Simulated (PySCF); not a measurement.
**C3H6BrFSi: core binding energies at several levels of theory**

Aim: compute the core binding energies of C3H6BrFSi (`C=CC[Si@@H](F)Br`) at several levels, and see how far they spread and what each costs.

Programs: PySCF 2.14.0, with density-fitted response routines of our own. Each step states its level of theory. These are calculated values for one molecule in the gas phase, unless marked as measured. Atoms count from 0, in the outputs and in this text.

**1. The starting structure**

12 atoms, charge 0, multiplicity 1; geometry from: GFN2-xTB. The atoms were then displaced at random by about 0.01 Å, so the start is not that level's minimum.

Bonds of the start (Å): C0–C1 1.35, C1–C2 1.50, C2–Si3 1.85, Si3–F4 1.63, Si3–Br5 2.22, C0–H6 1.08, C0–H7 1.05, C1–H8 1.09, C2–H9 1.10, C2–H10 1.10, Si3–H11 1.43.

**2. Relaxing the molecule at PBE0-D3(BJ)/def2-SVP**

Job settings and geometry (Å):

```
{"job": {"xc": "PBE0", "basis": "def2-SVP", "d3": "d3bj", "grid": 1, "shake": 0.01, "kind": "geom"}, "charge": 0, "multiplicity": 1}
C      2.075750    -0.143360    -0.354250
C      0.973890     0.541390     0.018660
C     -0.167910    -0.056420     0.787260
Si    -1.648970    -0.299100    -0.287640
F     -2.857730    -0.913360     0.620830
Br    -2.447000     1.652040    -0.971860
H      2.850340     0.346220    -0.926740
H      2.214920    -1.151110    -0.112800
H      0.856810     1.592960    -0.228220
H     -0.404990     0.597610     1.645620
H      0.148640    -1.019350     1.219720
H     -1.554060    -1.175790    -1.419620
```

Launch:

```console
OMP_NUM_THREADS=1 python probes_run.py task.json out
```

The driver reads the jobs from task.json and runs them one after another.

Log:

```text
step   0  E = -3080.29241394  max force = 0.045746
step   1  E = -3080.29709153  max force = 0.009354
step   2  E = -3080.29767231  max force = 0.002808
step   3  E = -3080.29759243  max force = 0.003539
step   4  E = -3080.29772646  max force = 0.001092
step   5  E = -3080.29774142  max force = 0.000175
optimisation converged
```

Wall time 55 s (1 thread of Arm Neoverse V1, shared host); peak memory 0.53 GiB.

Relaxation path: (the energy doesn't fall at every step)

| step | energy from step 0 (eV) | largest force component (eV/Å) |
| --- | --- | --- |
| 0 | 0.0000 | 2.3524 |
| 1 | -0.1273 | 0.4810 |
| 2 | -0.1431 | 0.1444 |
| 3 | -0.1409 | 0.1820 |
| 4 | -0.1446 | 0.0562 |
| 5 | -0.1450 | 0.0090 |

Close pairs (by a distance rule), those that changed most:

| bond | before (Å) | after (Å) | change (Å) |
| --- | --- | --- | --- |
| C0–H7 | 1.046 | 1.095 | +0.049 |
| Si3–H11 | 1.435 | 1.483 | +0.048 |
| C2–Si3 | 1.846 | 1.867 | +0.021 |
| C0–C1 | 1.350 | 1.335 | -0.015 |
| C0–H6 | 1.080 | 1.093 | +0.012 |
| C1–H8 | 1.086 | 1.097 | +0.010 |
| Si3–F4 | 1.632 | 1.622 | -0.010 |
| C1–C2 | 1.501 | 1.495 | -0.005 |

The final coordinates are the input of the step that follows.

| at the end point | value |
| --- | --- |
| point group (found at 0.08 Å tolerance) | C1 |
| rotational constants (GHz, main isotopes) | 2.383, 1.134, 0.821 |
| dipole moment (D) | 1.92 |

**3. Core holes by ΔSCF: SCAN, X2C**

Job settings and geometry (Å):

```
{"job": {"kind": "xps"}, "charge": 0, "multiplicity": 1}
C      1.994447    -0.180102    -0.533513
C      0.990288     0.517967     0.001960
C     -0.108871    -0.057312     0.836780
Si    -1.684858    -0.235728    -0.147851
F     -2.850867    -0.833500     0.808767
Br    -2.346962     1.758606    -0.852192
H      2.748146     0.301967    -1.160676
H      2.104818    -1.255457    -0.358830
H      0.921542     1.592351    -0.206842
H     -0.331663     0.574559     1.713383
H      0.153680    -1.062558     1.209369
H     -1.554341    -1.136089    -1.318551
```

Method: delta-SCF UKS SCAN, pcX-2 on the ionised atom, pcseg-1 elsewhere, spin-free X2C.

Log:

```text
ground state, core basis on atom 0 (C), 162 functions
  cycle   1  E = -3106.46171107  |g| = 6.43e-01
  cycle   2  E = -3106.34056979  |g| = 1.04e+00
  cycle   3  E = -3106.54965903  |g| = 1.48e-01
  cycle   4  E = -3106.55390625  |g| = 3.83e-02
  cycle   5  E = -3106.55422529  |g| = 1.41e-02
  cycle   6  E = -3106.55426814  |g| = 7.52e-03
  cycle   7  E = -3106.55427379  |g| = 1.59e-03
  cycle   8  E = -3106.55428381  |g| = 2.52e-04
  E(ground) = -3106.73290458 Eh
hole in C 1s of atom 0
  cycle   1  E = -3095.30292869  |g| = 1.50e+00
  cycle   2  E = -3093.44414068  |g| = 2.06e+00
  cycle   3  E = -3095.62162958  |g| = 6.30e-01
  cycle   4  E = -3095.81665494  |g| = 3.69e-01
  cycle   5  E = -3095.87118390  |g| = 1.62e-01
  cycle   6  E = -3095.88350861  |g| = 3.30e-02
  cycle   7  E = -3095.88389858  |g| = 1.97e-02
  cycle   8  E = -3095.88403665  |g| = 6.55e-03
  cycle   9  E = -3095.88405836  |g| = 2.54e-03
  cycle  10  E = -3095.88406580  |g| = 1.31e-03
  cycle  11  E = -3095.88406821  |g| = 5.96e-04
  cycle  12  E = -3095.88406849  |g| = 2.90e-04
  E(ion) = -3096.06224014 Eh   <S^2> = 0.7829   hole on atom = 1.000   binding energy = 290.364 eV
ground state, core basis on atom 1 (C), 162 functions
  cycle   1  E = -3106.55505857  |g| = 6.22e-02
  cycle   2  E = -3106.55430758  |g| = 6.02e-02
  cycle   3  E = -3106.55485552  |g| = 3.97e-02
  cycle   4  E = -3106.55528028  |g| = 6.36e-03
  cycle   5  E = -3106.55528932  |g| = 8.43e-04
  cycle   6  E = -3106.55528780  |g| = 3.35e-04
  E(ground) = -3106.73371127 Eh
hole in C 1s of atom 1
  cycle   1  E = -3095.28436281  |g| = 1.51e+00
  cycle   2  E = -3092.88993672  |g| = 2.24e+00
  cycle   3  E = -3095.55503858  |g| = 6.57e-01
  cycle   4  E = -3095.77924758  |g| = 4.14e-01
  cycle   5  E = -3095.84327901  |g| = 1.84e-01
  cycle   6  E = -3095.85930035  |g| = 5.72e-02
  cycle   7  E = -3095.86121076  |g| = 1.69e-02
  cycle   8  E = -3095.86146467  |g| = 6.71e-03
  cycle   9  E = -3095.86155408  |g| = 5.13e-03
  cycle  10  E = -3095.86161109  |g| = 4.49e-03
  cycle  11  E = -3095.86165615  |g| = 2.97e-03
  cycle  12  E = -3095.86168788  |g| = 1.52e-03
  cycle  13  E = -3095.86169512  |g| = 8.34e-04
  cycle  14  E = -3095.86169681  |g| = 3.88e-04
  E(ion) = -3096.03947387 Eh   <S^2> = 0.8320   hole on atom = 1.000   binding energy = 291.005 eV
ground state, core basis on atom 2 (C), 162 functions
  cycle   1  E = -3106.55418896  |g| = 5.92e-02
  cycle   2  E = -3106.55397221  |g| = 3.59e-02
  cycle   3  E = -3106.55392170  |g| = 3.75e-02
  cycle   4  E = -3106.55429125  |g| = 8.54e-03
  cycle   5  E = -3106.55431365  |g| = 4.60e-04
  cycle   6  E = -3106.55431075  |g| = 1.42e-04
  E(ground) = -3106.73312007 Eh
hole in C 1s of atom 2
  cycle   1  E = -3095.28822686  |g| = 1.51e+00
  cycle   2  E = -3094.37911222  |g| = 1.95e+00
  cycle   3  E = -3095.74710267  |g| = 4.77e-01
  cycle   4  E = -3095.78462194  |g| = 3.77e-01
  cycle   5  E = -3095.86217471  |g| = 6.81e-02
  cycle   6  E = -3095.86397884  |g| = 2.72e-02
  cycle   7  E = -3095.86439295  |g| = 7.56e-03
  cycle   8  E = -3095.86442835  |g| = 4.06e-03
  cycle   9  E = -3095.86443505  |g| = 1.84e-03
  cycle  10  E = -3095.86444040  |g| = 1.27e-03
  cycle  11  E = -3095.86444308  |g| = 8.77e-04
  cycle  12  E = -3095.86444705  |g| = 7.03e-04
  cycle  13  E = -3095.86445235  |g| = 5.26e-04
  cycle  14  E = -3095.86445493  |g| = 2.22e-04
  E(ion) = -3096.04198197 Eh   <S^2> = 0.7703   hole on atom = 1.000   binding energy = 290.921 eV
ground state, core basis on atom 3 (Si), 173 functions
  cycle   1  E = -3106.65783977  |g| = 2.90e-01
  cycle   2  E = -3106.65779102  |g| = 5.40e-02
  cycle   3  E = -3106.65747643  |g| = 5.63e-02
  cycle   4  E = -3106.65819727  |g| = 1.43e-02
  cycle   5  E = -3106.65824203  |g| = 4.40e-03
  cycle   6  E = -3106.65824918  |g| = 4.46e-04
  E(ground) = -3106.79585908 Eh
hole in Si 1s of atom 3
  cycle   1  E = -3037.65874455  |g| = 4.35e+00
  cycle   2  E = -3036.27632398  |g| = 2.66e+00
  cycle   3  E = -3034.97243611  |g| = 2.15e+00
  cycle   4  E = -3038.45082043  |g| = 7.92e-01
  cycle   5  E = -3038.62578635  |g| = 5.04e-01
  cycle   6  E = -3038.71379354  |g| = 1.08e-01
  cycle   7  E = -3038.71792962  |g| = 4.49e-02
  cycle   8  E = -3038.71881148  |g| = 1.63e-02
  cycle   9  E = -3038.71893603  |g| = 8.83e-03
  cycle  10  E = -3038.71897563  |g| = 2.02e-03
  cycle  11  E = -3038.71897823  |g| = 7.30e-04
  cycle  12  E = -3038.71898130  |g| = 4.46e-04
  E(ion) = -3038.86350446 Eh   <S^2> = 0.7526   hole on atom = 1.000   binding energy = 1848.534 eV
hole in Si 2p of atom 3
  cycle   1  E = -3102.32696261  |g| = 1.24e+00
  cycle   2  E = -3101.50355761  |g| = 1.58e+00
  cycle   3  E = -3102.47636486  |g| = 5.17e-01
  cycle   4  E = -3102.64264067  |g| = 1.53e-01
  cycle   5  E = -3102.64819357  |g| = 1.22e-01
  cycle   6  E = -3102.65595997  |g| = 2.46e-02
  cycle   7  E = -3102.65628088  |g| = 8.25e-03
  cycle   8  E = -3102.65630941  |g| = 5.04e-03
  cycle   9  E = -3102.65631917  |g| = 1.38e-03
  cycle  10  E = -3102.65631939  |g| = 6.99e-04
  cycle  11  E = -3102.65631958  |g| = 3.99e-04
  E(ion) = -3102.80379297 Eh   <S^2> = 0.7524   hole on atom = 1.003   binding energy = 108.630 eV
  2p3/2 = 108.478 eV   2p1/2 = 109.107 eV
ground state, core basis on atom 4 (F), 162 functions
  cycle   1  E = -3106.59938225  |g| = 1.26e-01
  cycle   2  E = -3106.59845114  |g| = 9.88e-02
  cycle   3  E = -3106.59925646  |g| = 6.80e-02
  cycle   4  E = -3106.59988509  |g| = 7.27e-03
  cycle   5  E = -3106.59990225  |g| = 1.42e-03
  cycle   6  E = -3106.59990227  |g| = 5.74e-04
  cycle   7  E = -3106.59990152  |g| = 1.24e-04
  E(ground) = -3106.78038977 Eh
hole in F 1s of atom 4
  cycle   1  E = -3080.24744017  |g| = 2.58e+00
  cycle   2  E = -3079.68129651  |g| = 2.30e+00
  cycle   3  E = -3080.89325274  |g| = 6.44e-01
  cycle   4  E = -3081.03996300  |g| = 4.04e-01
  cycle   5  E = -3081.13939478  |g| = 1.22e-01
  cycle   6  E = -3081.14452316  |g| = 8.46e-02
  cycle   7  E = -3081.14837927  |g| = 8.92e-03
  cycle   8  E = -3081.14841510  |g| = 5.49e-03
  cycle   9  E = -3081.14843548  |g| = 1.20e-03
  cycle  10  E = -3081.14843772  |g| = 4.15e-04
  E(ion) = -3081.33436099 Eh   <S^2> = 0.7568   hole on atom = 1.000   binding energy = 692.422 eV
```

It took 48 s on 1 thread of Arm Neoverse V1, shared host; peak memory 0.69 GiB.

The holes in one table. −ε is the ground-state orbital energy:

| hole | stands for | environment | ΔSCF (eV; 2p as the shell's mean) | −ε (eV) | ⟨S²⟩ |
| --- | --- | --- | --- | --- | --- |
| C1s on C0 | C0 | terminal =CH2 carbon | 290.36 | 273.8 | 0.783 |
| C1s on C1 | C1 | alkene CH | 291.01 | 274.3 | 0.832 |
| C1s on C2 | C2 | allylic sp3 CH2 bonded to Si | 290.92 | 274.2 | 0.770 |
| Si1s on Si3 | Si3 | silicon bonded to C, Br, F, H | 1848.53 | 1795.4 | 0.753 |
| Si2p on Si3 | Si3 | silicon bonded to C, Br, F, H | 108.69 | 98.0 | 0.752 |
| F1s on F4 | F4 | fluorine bonded to Si | 692.42 | 666.7 | 0.757 |

With the spin-orbit splitting: Si3 2p3/2 108.48, 2p1/2 109.11 eV. The table gives each 2p level as the mean over the whole 2p shell (two parts 2p3/2, one part 2p1/2), which differs a little from the single hole in the log.

**4. Core-electron binding energies: B3LYP, X2C**

The job, as its differences from that of step 3:

```diff
@@ -1,2 +1,2 @@
-{"job": {"kind": "xps"}, "charge": 0, "multiplicity": 1}
+{"job": {"kind": "xps", "xc": "B3LYP"}, "charge": 0, "multiplicity": 1}
 C      1.994447    -0.180102    -0.533513
```

Method: delta-SCF UKS B3LYP, pcX-2 on the ionised atom, pcseg-1 elsewhere, spin-free X2C.

Log:

```text
ground state, core basis on atom 0 (C), 162 functions
  cycle   1  E = -3106.63356246  |g| = 6.15e-01
  cycle   2  E = -3106.54954969  |g| = 9.31e-01
  cycle   3  E = -3106.71434890  |g| = 1.07e-01
  cycle   4  E = -3106.71663979  |g| = 3.10e-02
  cycle   5  E = -3106.71685502  |g| = 1.01e-02
  cycle   6  E = -3106.71687986  |g| = 3.78e-03
  cycle   7  E = -3106.71687655  |g| = 5.16e-04
  cycle   8  E = -3106.71688134  |g| = 7.36e-05
  E(ground) = -3106.72061557 Eh
hole in C 1s of atom 0
  cycle   1  E = -3095.46842674  |g| = 1.51e+00
  cycle   2  E = -3094.06378704  |g| = 2.02e+00
  cycle   3  E = -3095.88872346  |g| = 4.90e-01
  cycle   4  E = -3096.00294681  |g| = 2.78e-01
  cycle   5  E = -3096.03575683  |g| = 1.02e-01
  cycle   6  E = -3096.04047576  |g| = 1.71e-02
  cycle   7  E = -3096.04061168  |g| = 8.33e-03
  cycle   8  E = -3096.04064670  |g| = 3.27e-03
  cycle   9  E = -3096.04065533  |g| = 1.38e-03
  cycle  10  E = -3096.04065728  |g| = 7.83e-04
  cycle  11  E = -3096.04065970  |g| = 2.80e-04
  E(ion) = -3096.04433685 Eh   <S^2> = 0.7681   hole on atom = 1.000   binding energy = 290.516 eV
ground state, core basis on atom 1 (C), 162 functions
  cycle   1  E = -3106.71761751  |g| = 4.36e-02
  cycle   2  E = -3106.71747724  |g| = 2.93e-02
  cycle   3  E = -3106.71754004  |g| = 2.44e-02
  cycle   4  E = -3106.71769013  |g| = 3.20e-03
  cycle   5  E = -3106.71769320  |g| = 1.81e-04
  E(ground) = -3106.72118092 Eh
hole in C 1s of atom 1
  cycle   1  E = -3095.45193798  |g| = 1.52e+00
  cycle   2  E = -3093.36569489  |g| = 2.19e+00
  cycle   3  E = -3095.78714968  |g| = 5.85e-01
  cycle   4  E = -3095.96803813  |g| = 3.34e-01
  cycle   5  E = -3096.01102254  |g| = 1.26e-01
  cycle   6  E = -3096.01847197  |g| = 3.36e-02
  cycle   7  E = -3096.01908352  |g| = 1.03e-02
  cycle   8  E = -3096.01917434  |g| = 3.35e-03
  cycle   9  E = -3096.01920084  |g| = 2.32e-03
  cycle  10  E = -3096.01921871  |g| = 1.80e-03
  cycle  11  E = -3096.01922524  |g| = 5.45e-04
  cycle  12  E = -3096.01922589  |g| = 9.36e-05
  E(ion) = -3096.02270890 Eh   <S^2> = 0.7785   hole on atom = 1.000   binding energy = 291.120 eV
ground state, core basis on atom 2 (C), 162 functions
  cycle   1  E = -3106.71649537  |g| = 4.20e-02
  cycle   2  E = -3106.71647710  |g| = 1.64e-02
  cycle   3  E = -3106.71648879  |g| = 1.51e-02
  cycle   4  E = -3106.71653598  |g| = 1.72e-03
  cycle   5  E = -3106.71653990  |g| = 2.47e-04
  E(ground) = -3106.72030300 Eh
hole in C 1s of atom 2
  cycle   1  E = -3095.45571899  |g| = 1.52e+00
  cycle   2  E = -3094.77117574  |g| = 1.84e+00
  cycle   3  E = -3095.95989943  |g| = 3.63e-01
  cycle   4  E = -3095.98749520  |g| = 2.64e-01
  cycle   5  E = -3096.02327780  |g| = 3.85e-02
  cycle   6  E = -3096.02389716  |g| = 1.31e-02
  cycle   7  E = -3096.02399418  |g| = 2.42e-03
  cycle   8  E = -3096.02399831  |g| = 1.42e-03
  cycle   9  E = -3096.02399904  |g| = 6.54e-04
  cycle  10  E = -3096.02400023  |g| = 3.03e-04
  E(ion) = -3096.02772890 Eh   <S^2> = 0.7598   hole on atom = 1.000   binding energy = 290.960 eV
ground state, core basis on atom 3 (Si), 173 functions
  cycle   1  E = -3106.79274325  |g| = 1.69e-01
  cycle   2  E = -3106.79283226  |g| = 4.98e-02
  cycle   3  E = -3106.79295221  |g| = 3.20e-02
  cycle   4  E = -3106.79317483  |g| = 6.66e-03
  cycle   5  E = -3106.79318551  |g| = 1.48e-03
  cycle   6  E = -3106.79318632  |g| = 1.98e-04
  E(ground) = -3106.79714585 Eh
hole in Si 1s of atom 3
  cycle   1  E = -3037.83280233  |g| = 4.39e+00
  cycle   2  E = -3037.43655072  |g| = 2.37e+00
  cycle   3  E = -3038.12969427  |g| = 1.10e+00
  cycle   4  E = -3038.83126264  |g| = 3.70e-01
  cycle   5  E = -3038.89122345  |g| = 1.96e-01
  cycle   6  E = -3038.90912168  |g| = 5.19e-02
  cycle   7  E = -3038.91049308  |g| = 1.05e-02
  cycle   8  E = -3038.91054845  |g| = 3.36e-03
  cycle   9  E = -3038.91055313  |g| = 6.52e-04
  cycle  10  E = -3038.91055198  |g| = 3.23e-04
  E(ion) = -3038.91450661 Eh   <S^2> = 0.7518   hole on atom = 1.000   binding energy = 1847.181 eV
hole in Si 2p of atom 3
  cycle   1  E = -3102.47011110  |g| = 1.24e+00
  cycle   2  E = -3102.09310387  |g| = 1.32e+00
  cycle   3  E = -3102.70520780  |g| = 3.91e-01
  cycle   4  E = -3102.79630675  |g| = 1.03e-01
  cycle   5  E = -3102.79963135  |g| = 6.83e-02
  cycle   6  E = -3102.80202351  |g| = 1.09e-02
  cycle   7  E = -3102.80208790  |g| = 2.20e-03
  cycle   8  E = -3102.80208942  |g| = 8.46e-04
  cycle   9  E = -3102.80208990  |g| = 2.29e-04
  E(ion) = -3102.80604038 Eh   <S^2> = 0.7523   hole on atom = 1.003   binding energy = 108.604 eV
  2p3/2 = 108.463 eV   2p1/2 = 109.089 eV
ground state, core basis on atom 4 (F), 162 functions
  cycle   1  E = -3106.76824643  |g| = 8.61e-02
  cycle   2  E = -3106.76797792  |g| = 5.78e-02
  cycle   3  E = -3106.76829170  |g| = 3.93e-02
  cycle   4  E = -3106.76851509  |g| = 4.49e-03
  cycle   5  E = -3106.76851822  |g| = 6.67e-04
  cycle   6  E = -3106.76851976  |g| = 1.20e-04
  E(ground) = -3106.77167919 Eh
hole in F 1s of atom 4
  cycle   1  E = -3080.42604801  |g| = 2.60e+00
  cycle   2  E = -3080.29169008  |g| = 2.16e+00
  cycle   3  E = -3081.26078195  |g| = 3.85e-01
  cycle   4  E = -3081.28781645  |g| = 2.71e-01
  cycle   5  E = -3081.33409400  |g| = 3.79e-02
  cycle   6  E = -3081.33447944  |g| = 2.89e-02
  cycle   7  E = -3081.33492034  |g| = 3.37e-03
  cycle   8  E = -3081.33492743  |g| = 1.28e-03
  cycle   9  E = -3081.33492986  |g| = 3.20e-04
  E(ion) = -3081.33776354 Eh   <S^2> = 0.7546   hole on atom = 1.000   binding energy = 692.092 eV
```

Wall time 72 s (1 thread of Arm Neoverse V1, shared host); peak memory 0.75 GiB.

Binding energies by hole, beside the orbital energy of the ground state; the difference holds orbital relaxation and, for a density functional, its self-interaction error:

| hole | stands for | environment | ΔSCF (eV; 2p as the shell's mean) | −ε (eV) | ⟨S²⟩ |
| --- | --- | --- | --- | --- | --- |
| C1s on C0 | C0 | terminal =CH2 carbon | 290.52 | 277.2 | 0.768 |
| C1s on C1 | C1 | alkene CH | 291.12 | 277.6 | 0.778 |
| C1s on C2 | C2 | allylic sp3 CH2 bonded to Si | 290.96 | 277.5 | 0.760 |
| Si1s on Si3 | Si3 | silicon bonded to C, Br, F, H | 1847.18 | 1804.9 | 0.752 |
| Si2p on Si3 | Si3 | silicon bonded to C, Br, F, H | 108.67 | 100.6 | 0.752 |
| F1s on F4 | F4 | fluorine bonded to Si | 692.09 | 672.1 | 0.755 |

With the spin-orbit splitting: Si3 2p3/2 108.46, 2p1/2 109.09 eV. The table gives each 2p level as the mean over the whole 2p shell (two parts 2p3/2, one part 2p1/2), which differs a little from the single hole in the log.

(Part 1 of 4 ends here.)
